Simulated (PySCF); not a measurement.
# C₅H₁₀BClS: a tour of settings, part 2 of 2

PySCF 2.14.0. Atoms count from 0.

## 5. Shielding tensors: wB97X-D/def2-SVPD in benzene

What the job is given:

```
{"job": {"kind": "nmr", "xc": "wB97X-D", "basis": "def2-SVPD", "solvent": "benzene", "pop": false}, "charge": 0, "multiplicity": 1}
C      3.577492     0.341296     0.215084
C      2.407195     0.578646     0.123728
C      0.995304     0.819262     0.020557
S      0.025688    -0.495476     0.871983
C      0.578763    -1.918766    -0.104655
B     -1.827868    -0.169836     0.045825
C     -2.350403     1.225426     0.645908
Cl    -1.541891    -0.114117    -1.765727
H      4.608304     0.161606     0.286272
H      0.659188     0.832398    -1.019890
H      0.724238     1.751931     0.516236
H      0.246968    -1.785712    -1.131848
H      0.123924    -2.803149     0.329645
H      1.661031    -1.978950    -0.043013
H     -2.407846    -1.151150     0.360857
H     -1.812258     2.090245     0.260206
H     -3.399699     1.376393     0.398022
H     -2.276888     1.246270     1.732496
```

Method: GIAO wB97X-D/def2-SVPD NMR shielding, non-relativistic, IEF-PCM benzene.

Standard output:

```text
coarse grid: 15968 points
cycle   1  E = -1079.0975512017  dE =  9.632e-01  |g| = 4.308e-01  |ddm| = 1.019e+01
cycle   2  E = -1079.1287354395  dE = -3.118e-02  |g| = 3.256e-01  |ddm| = 1.984e+00
cycle   3  E = -1079.1543068839  dE = -2.557e-02  |g| = 7.554e-02  |ddm| = 8.738e-01
cycle   4  E = -1079.1554567319  dE = -1.150e-03  |g| = 4.188e-02  |ddm| = 2.357e-01
cycle   5  E = -1079.1559041381  dE = -4.474e-04  |g| = 5.057e-03  |ddm| = 1.542e-01
cycle   6  E = -1079.1559135800  dE = -9.442e-06  |g| = 1.443e-03  |ddm| = 2.983e-02
final grid: 144464 points
cycle   7  E = -1079.2821980290  dE = -1.284e-04  |g| = 5.420e-03  |ddm| = 2.286e-01
cycle   8  E = -1079.2822035282  dE = -5.499e-06  |g| = 3.250e-03  |ddm| = 2.808e-02
cycle   9  E = -1079.2822061196  dE = -2.591e-06  |g| = 5.640e-04  |ddm| = 7.021e-03
cycle  10  E = -1079.2822062255  dE = -1.059e-07  |g| = 3.221e-04  |ddm| = 2.354e-03
cycle  11  E = -1079.2822062521  dE = -2.665e-08  |g| = 1.073e-04  |ddm| = 7.899e-04
cycle  12  E = -1079.2822062557  dE = -3.509e-09  |g| = 2.774e-05  |ddm| = 3.054e-04
cycle  13  E = -1079.2822062560  dE = -3.906e-10  |g| = 7.205e-06  |ddm| = 1.208e-04
converged SCF energy = -1079.2822062560

GIAO shielding tensors (ppm)
atom      isotropic    diamagn.    paramagn.     s11        s22        s33       span
  0 C      123.004     261.637    -138.633     53.912     62.979    252.123    198.211
  1 C      122.322     167.455     -45.133     31.862     39.022    296.082    264.220
  2 C      170.034     258.173     -88.139    153.348    169.090    187.662     34.314
  3 S      528.086    1053.568    -525.482    444.279    494.125    645.853    201.574
  4 C      173.198     230.693     -57.495    159.498    165.138    194.958     35.460
  5 B      110.632     185.896     -75.264     95.137    116.064    120.695     25.558
  6 C      189.214     225.931     -36.717    180.626    185.923    201.092     20.466
  7 Cl     992.713    1144.894    -152.181    934.568    986.361   1057.209    122.640
  8 H       30.106      44.918     -14.812     24.615     25.007     40.697     16.082
  9 H       27.626      32.785      -5.158     20.276     28.454     34.148     13.871
 10 H       28.804      34.044      -5.240     21.635     29.334     35.443     13.808
 11 H       28.642      26.658       1.984     22.248     30.395     33.282     11.034
 12 H       29.880      25.174       4.706     25.154     25.984     38.501     13.347
 13 H       29.261      25.952       3.309     23.182     28.507     36.093     12.911
 14 H       28.258      23.764       4.494     25.478     27.585     31.712      6.234
 15 H       31.969      29.291       2.678     28.200     31.801     35.908      7.707
 16 H       31.348      23.568       7.780     26.972     28.375     38.697     11.726
 17 H       31.891      28.428       3.462     26.931     29.955     38.786     11.855
```

Run time: 68 s. Hardware: 1 thread of Arm Neoverse V2, shared host; peak memory 1.3 GiB.

In short: σ C1 122.3, C0 123.0, C2 170.0, C4 173.2, H9 27.63, H14 28.26 ppm.

## 6. Indirect couplings: X3LYP/def2-SVP

Settings changed since step 5:

```diff
@@ -1,2 +1,2 @@
-{"job": {"kind": "nmr", "xc": "wB97X-D", "basis": "def2-SVPD", "solvent": "benzene", "pop": false}, "charge": 0, "multiplicity": 1}
+{"job": {"kind": "j", "xc": "X3LYP", "basis": "def2-SVP", "grid": 4}, "charge": 0, "multiplicity": 1}
 C      3.577492     0.341296     0.215084
```

Level: X3LYP/def2-SVP indirect spin-spin coupling, non-relativistic, gas phase.

Standard output:

```text
coarse grid: 15968 points
cycle   1  E = -1078.9438386328  dE =  7.070e-01  |g| = 5.201e-01  |ddm| = 4.513e+00
cycle   2  E = -1078.9259314355  dE =  1.791e-02  |g| = 5.845e-01  |ddm| = 1.566e+00
cycle   3  E = -1079.0173232234  dE = -9.139e-02  |g| = 1.336e-01  |ddm| = 8.053e-01
cycle   4  E = -1079.0210477167  dE = -3.724e-03  |g| = 6.582e-02  |ddm| = 1.687e-01
cycle   5  E = -1079.0221083553  dE = -1.061e-03  |g| = 1.219e-02  |ddm| = 6.349e-02
cycle   6  E = -1079.0221475898  dE = -3.923e-05  |g| = 2.163e-03  |ddm| = 2.078e-02
cycle   7  E = -1079.0221488318  dE = -1.242e-06  |g| = 6.282e-04  |ddm| = 3.311e-03
final grid: 385608 points
cycle   8  E = -1079.1483125185  dE = -4.759e-05  |g| = 5.585e-03  |ddm| = 4.068e-02
cycle   9  E = -1079.1483098214  dE =  2.697e-06  |g| = 6.477e-03  |ddm| = 1.228e-02
cycle  10  E = -1079.1483208399  dE = -1.102e-05  |g| = 5.978e-04  |ddm| = 6.612e-03
cycle  11  E = -1079.1483209029  dE = -6.297e-08  |g| = 3.556e-04  |ddm| = 8.608e-04
cycle  12  E = -1079.1483209332  dE = -3.037e-08  |g| = 9.859e-05  |ddm| = 3.606e-04
cycle  13  E = -1079.1483209358  dE = -2.574e-09  |g| = 1.875e-05  |ddm| = 1.317e-04
cycle  14  E = -1079.1483209359  dE = -1.007e-10  |g| = 3.838e-06  |ddm| = 3.124e-05
converged SCF energy = -1079.1483209359

Indirect spin-spin couplings (Hz)
  i      j    bonds     total        FC       PSO       DSO        SD
  0 C    1 C    1    432.803   427.283     5.411     0.109         -
  0 C    2 C    2     19.960    20.293    -0.211    -0.122         -
  0 C    3 S    3      1.936     2.039    -0.090    -0.012         -
  0 C    4 C    4      0.503     0.521    -0.013    -0.005         -
  0 C    8 H    1    342.803   343.964    -1.702     0.541         -
  0 C    9 H    3      8.914     8.714     0.564    -0.364         -
  0 C   10 H    3      8.630     8.475     0.559    -0.404         -
  0 C   13 H    5      0.162     0.200    -0.300     0.263         -
  0 C   14 H    5      0.943     1.031     0.141    -0.229         -
  1 C    2 C    1    178.558   180.088    -1.799     0.268         -
  1 C    3 S    2     -1.087    -0.990    -0.110     0.013         -
  1 C    4 C    3      1.799     1.787    -0.038     0.051         -
  1 C    5 B    3      1.905     1.918     0.016    -0.048     0.020
  1 C    6 C    4     -0.210    -0.198     0.015    -0.026         -
  1 C    8 H    2     43.377    39.739     4.809    -1.171         -
  1 C    9 H    2    -14.084   -14.034    -0.080     0.030         -
  1 C   10 H    2    -16.085   -15.992    -0.081    -0.011         -
  1 C   12 H    4     -0.243    -0.179     0.159    -0.224         -
  1 C   14 H    4      0.688     0.802     0.129    -0.242         -
  1 C   16 H    5     -0.232    -0.165     0.138    -0.205         -
  2 C    3 S    1     -8.886    -9.644     0.706     0.053         -
  2 C    4 C    2     -1.149    -1.185     0.005     0.031         -
  2 C    5 B    2     -0.307    -0.372     0.004     0.064    -0.002
  2 C    6 C    3      1.247     1.238    -0.028     0.037         -
  2 C    8 H    3      4.602     4.753     0.290    -0.441         -
  2 C    9 H    1    195.760   194.401     0.213     1.145         -
  2 C   10 H    1    191.697   190.256     0.378     1.063         -
  2 C   11 H    3      2.056     1.906    -0.028     0.177         -
  2 C   12 H    3      9.534     9.729     0.215    -0.410         -
  2 C   13 H    3      2.432     2.284    -0.009     0.157         -
  2 C   14 H    3      4.636     4.789     0.118    -0.271         -
  2 C   15 H    4      0.739     0.538    -0.153     0.354         -
  3 S    4 C    1     -8.265    -8.593     0.284     0.044         -
  3 S    5 B    1     -4.284    -4.622    -0.429     0.065     0.703
  3 S    6 C    2      4.151     4.198    -0.059     0.012         -
  3 S    8 H    4     -0.726    -0.675     0.013    -0.064         -
  3 S    9 H    2     -0.090    -0.303     0.197     0.017         -
  3 S   10 H    2      3.470     3.186     0.273     0.010         -
  3 S   11 H    2     -0.380    -0.447     0.070    -0.004         -
  3 S   12 H    2      4.135     3.930     0.218    -0.014         -
  3 S   13 H    2      0.054    -0.081     0.150    -0.014         -
  3 S   14 H    2      5.843     5.827    -0.033     0.049         -
  3 S   15 H    3      0.365     0.289     0.057     0.019         -
  3 S   16 H    3      6.083     6.099     0.057    -0.074         -
  3 S   17 H    3      1.403     1.395    -0.046     0.055         -
  4 C    5 B    2     -0.388    -0.379    -0.041     0.045    -0.014
  4 C    6 C    3      2.619     2.661     0.016    -0.057         -
  4 C    8 H    5     -0.161    -0.114     0.068    -0.115         -
  4 C    9 H    3      2.253     2.074     0.000     0.178         -
  4 C   10 H    3      6.126     6.330     0.232    -0.437         -
  4 C   11 H    1    192.847   191.683     0.261     0.903         -
  4 C   12 H    1    188.763   187.481     0.480     0.802         -
  4 C   13 H    1    191.082   189.820     0.422     0.840         -
  4 C   14 H    3      1.567     1.452    -0.010     0.125         -
  4 C   15 H    4     -0.223    -0.081     0.100    -0.242         -
  4 C   16 H    4      1.104     1.229     0.138    -0.264         -
  4 C   17 H    4      0.346     0.515     0.083    -0.252         -
  5 B    6 C    1    113.255   113.372    -0.842     0.273     0.451
  5 B    9 H    3      1.357     1.231    -0.227     0.381    -0.028
  5 B   10 H    3      0.030    -0.016    -0.071     0.136    -0.018
  5 B   11 H    3      1.863     1.740    -0.213     0.359    -0.023
  5 B   12 H    3      0.066     0.038    -0.039     0.085    -0.017
  5 B   13 H    3      2.633     2.845     0.196    -0.400    -0.007
  5 B   14 H    1    201.004   200.184    -1.028     1.348     0.500
  5 B   15 H    2     -8.633    -8.738     0.010     0.010     0.085
  5 B   16 H    2     -3.214    -3.423     0.085     0.015     0.108
  5 B   17 H    2     -4.594    -4.732     0.031     0.015     0.091
  6 C   10 H    4      0.356     0.202    -0.124     0.277         -
  6 C   11 H    4     -0.250    -0.143     0.064    -0.171         -
  6 C   12 H    4     -0.254    -0.152     0.095    -0.197         -
  6 C   13 H    4      1.177     1.315     0.155    -0.294         -
  6 C   14 H    2     -0.554    -0.546    -0.011     0.002         -
  6 C   15 H    1    159.543   157.456     1.343     0.744         -
  6 C   16 H    1    168.163   166.236     1.259     0.668         -
  6 C   17 H    1    156.774   154.674     1.401     0.699         -
  8 H    9 H    4     -3.302    -2.900     0.954    -1.356         -
  8 H   10 H    4     -3.357    -2.884     0.986    -1.458         -
  8 H   11 H    6     -0.236    -0.022     0.424    -0.638         -
  8 H   12 H    6     -0.320    -0.043     0.497    -0.774         -
  8 H   14 H    6     -0.676    -0.322     0.432    -0.787         -
  8 H   15 H    7     -0.227    -0.018     0.319    -0.529         -
  8 H   16 H    7     -0.304    -0.025     0.446    -0.725         -
  8 H   17 H    7     -0.253    -0.002     0.328    -0.578         -
  9 H   10 H    2    -14.025   -14.236     1.738    -1.527         -
  9 H   11 H    4      0.995     0.059    -1.142     2.078         -
  9 H   12 H    4     -0.980    -0.474     0.821    -1.326         -
  9 H   14 H    4     -0.711    -0.223     0.407    -0.895         -
  9 H   15 H    5      0.663     0.032    -0.751     1.383         -
 10 H   11 H    4     -0.826    -0.324     0.824    -1.326         -
 10 H   12 H    4      0.616     1.480     1.066    -1.931         -
 10 H   13 H    4     -0.812    -0.248     0.886    -1.449         -
 10 H   14 H    4     -0.949    -0.431     0.581    -1.100         -
 10 H   15 H    5      0.992    -0.020    -1.496     2.508         -
 10 H   17 H    5      0.423     0.029    -0.466     0.860         -
 11 H   12 H    2    -11.366   -11.310     2.003    -2.059         -
 11 H   13 H    2     -9.634    -9.566     1.963    -2.031         -
 11 H   14 H    4      0.214    -0.090    -0.249     0.553         -
 11 H   15 H    5     -0.344     0.025     0.277    -0.646         -
 11 H   16 H    5     -0.348     0.075     0.463    -0.886         -
 11 H   17 H    5     -0.521    -0.042     0.512    -0.991         -
 12 H   13 H    2    -11.427   -11.217     2.098    -2.308         -
 12 H   14 H    4      0.649     0.122    -0.538     1.065         -
 12 H   15 H    5     -0.471     0.049     0.596    -1.115         -
 12 H   16 H    5     -0.429    -0.091     0.484    -0.822         -
 12 H   17 H    5     -0.380    -0.026     0.294    -0.649         -
 13 H   14 H    4     -0.597    -0.128     0.748    -1.216         -
 13 H   15 H    5     -0.525    -0.048     0.531    -1.007         -
 13 H   16 H    5      0.292     0.800     0.702    -1.210         -
 13 H   17 H    5     -0.436     0.116     0.536    -1.088         -
 14 H   15 H    3      6.720     7.291     1.245    -1.815         -
 14 H   16 H    3      3.432     3.240     0.263    -0.071         -
 14 H   17 H    3      1.052     0.905     0.324    -0.178         -
 15 H   16 H    2    -12.436   -12.350     2.080    -2.166         -
 15 H   17 H    2    -10.481   -10.400     2.111    -2.192         -
 16 H   17 H    2    -12.755   -12.594     2.158    -2.319         -
```

Run time: 71 s. Hardware: 1 thread of Arm Neoverse V2, shared host; peak memory 0.91 GiB.

The basis is not made for couplings: without tight functions at the nuclei these values are rough.

Key values: J(C0,C1) 432.8 Hz, J(C0,H8) 342.8 Hz, J(B5,H14) 201.0 Hz (means over like pairs).

## 7. Run by run: NMR shifts

Isotropic shieldings (ppm) of some atoms, chosen among heavy atoms and hydrogens apart, with basis size and wall time:

```tsv
run	C0	C2	C6	H9	H14	S3	Cl7	functions	time
PBE0/def2-SVPD	123.2	169.3	188.5	27.36	27.95	525	980	254	58 s
wB97X-D/def2-SVP in chloroform	120.4	172.8	191.6	27.95	28.52	544	1012	170	36 s
wB97X-D/def2-SVPD in benzene	123.0	170.0	189.2	27.63	28.26	528	993	254	68 s
```

## 8. Side by side: spin-spin couplings

Couplings (Hz), each a mean over the pairs like the one named, with basis size and wall time:

```tsv
run	C0–C1	C0–H8	C2–H9	B5–H14	C2–H10	C4–H11	C6–H15	functions	time
PBE/6-31G*	183.3	224.3	167.2	155.2	161.3	149.6	129.8	140	36 s
X3LYP/def2-SVP	432.8	342.8	195.8	201.0	191.7	190.9	161.5	170	71 s
```

## 9. Outcome

What follows sums up all 2 parts.

```
                                                               quantity                                   value
                                13C shifts against TMS (PBE0/def2-SVPD)         72.6, 71.0, 24.9, 21.1, 5.6 ppm
1H shifts against TMS (PBE0/def2-SVPD, means over atoms taken as alike)  4.52, 3.93, 3.11, 2.67, 1.64, 0.27 ppm
                           11B shifts against BF3·OEt2 (PBE0/def2-SVPD)                                -1.4 ppm
                                   shieldings of S, Cl (PBE0/def2-SVPD)                 S3 524.7, Cl7 980.4 ppm
                             largest coupling of the table (PBE/6-31G*)                 1J(C,H) C0–H8, 224.3 Hz
                                          range of the shielding of Cl7                         980 to 1012 ppm
                                range of J(C0,C1), mean over like pairs                       183.3 to 432.8 Hz
```

In words: Single values in the summary come from the first sound run of each kind (PBE0/def2-SVPD; PBE/6-31G*), which need not be the best level. At PBE0/def2-SVPD: The largest span, 264 ppm, is at C1, where the paramagnetic term is -46 ppm. In the run at PBE/6-31G*, the largest coupling of the table is C0–H8, 224.3 Hz, of which the Fermi-contact term gives 224.8 Hz. Couplings across rotatable bonds belong to this one conformer; where others are populated, the observed values are averages. In ppm, Cl7 moves most: its shielding spreads over 32 ppm, from 980 (PBE0/def2-SVPD) to 1012 (wB97X-D/def2-SVP in chloroform). The coupling C0–C1, as a mean over pairs of its kind, runs from 183.3 Hz (PBE/6-31G*) to 432.8 Hz (X3LYP/def2-SVP). Couplings from bases without tight functions are rough.
